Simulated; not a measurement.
What does this script print? It uses the program's Python interface.

`run_bde.py`
```python
# -*- coding: utf-8 -*-
"""Cost of removing each kind of hydrogen from C2H2ClFSe, fragments frozen."""

import dft as az


def energy(molecule, charge=0, unpaired=0):
    calc = (
        molecule.calculation()
        .basis(gaussian="def2-SVPD")
        .functional("R2SCAN0")
    )
    if charge:
        calc = calc.charge(charge)
    if unpaired:
        calc = calc.spin("collinear", total=unpaired)
    return calc.run(threads=1).report["free_energy_ev"]

def without(molecule, index):
    rest = az.Crystal.molecule()
    for i, site in enumerate(molecule.cartesian_sites):
        if i != index:
            rest = rest.atom(site.symbol, site.position_ang)
    return rest


def main():
    molecule = (
        az.Crystal.molecule()
        .atom("F", (0.2112, -1.8142, -0.4679))
        .atom("C", (0.4374, -0.7714, 0.3959))
        .atom("Cl", (1.6536, -1.0136, 1.5963))
        .atom("C", (-0.1461, 0.4002, 0.3365))
        .atom("Se", (-1.5863, 0.683, -0.995))
        .atom("H", (0.0083, 1.1999, 1.0419))
        .atom("H", (-0.5169, 1.2482, -1.9534))
    )

    whole = energy(molecule, 0)
    hydrogen = energy(az.Crystal.molecule().atom("H", (0, 0, 0)), 0, 1)
    print(f"E(molecule) = {whole:.5f} eV, E(H) = {hydrogen:.5f} eV")
    for index in [5, 6]:
        radical = energy(without(molecule, index), 0, 1)
        print(f"H{index}: homolysis {23.060548 * (radical + hydrogen - whole):.1f} kcal/mol")


if __name__ == "__main__":
    main()
```

`python run_bde.py` gives:
```text
E(molecule) = -82674.87891 eV, E(H) = -13.58464 eV
H5: homolysis 113.0 kcal/mol
H6: homolysis 74.4 kcal/mol
```

Caveats:
- Total energies depend on the basis set; only differences at equal settings carry meaning.
- The geometry is a force-field or estimated start, not a minimum of this method, and the basis set is short of its limit. All parts are taken at fixed geometry, without zero-point energy.
- The spin-orbit lowering of heavy atoms is left out.
- Hardware and time: 92 s on 1 thread of Arm Neoverse V1, with other jobs on the host, peak memory 0.62 GiB.
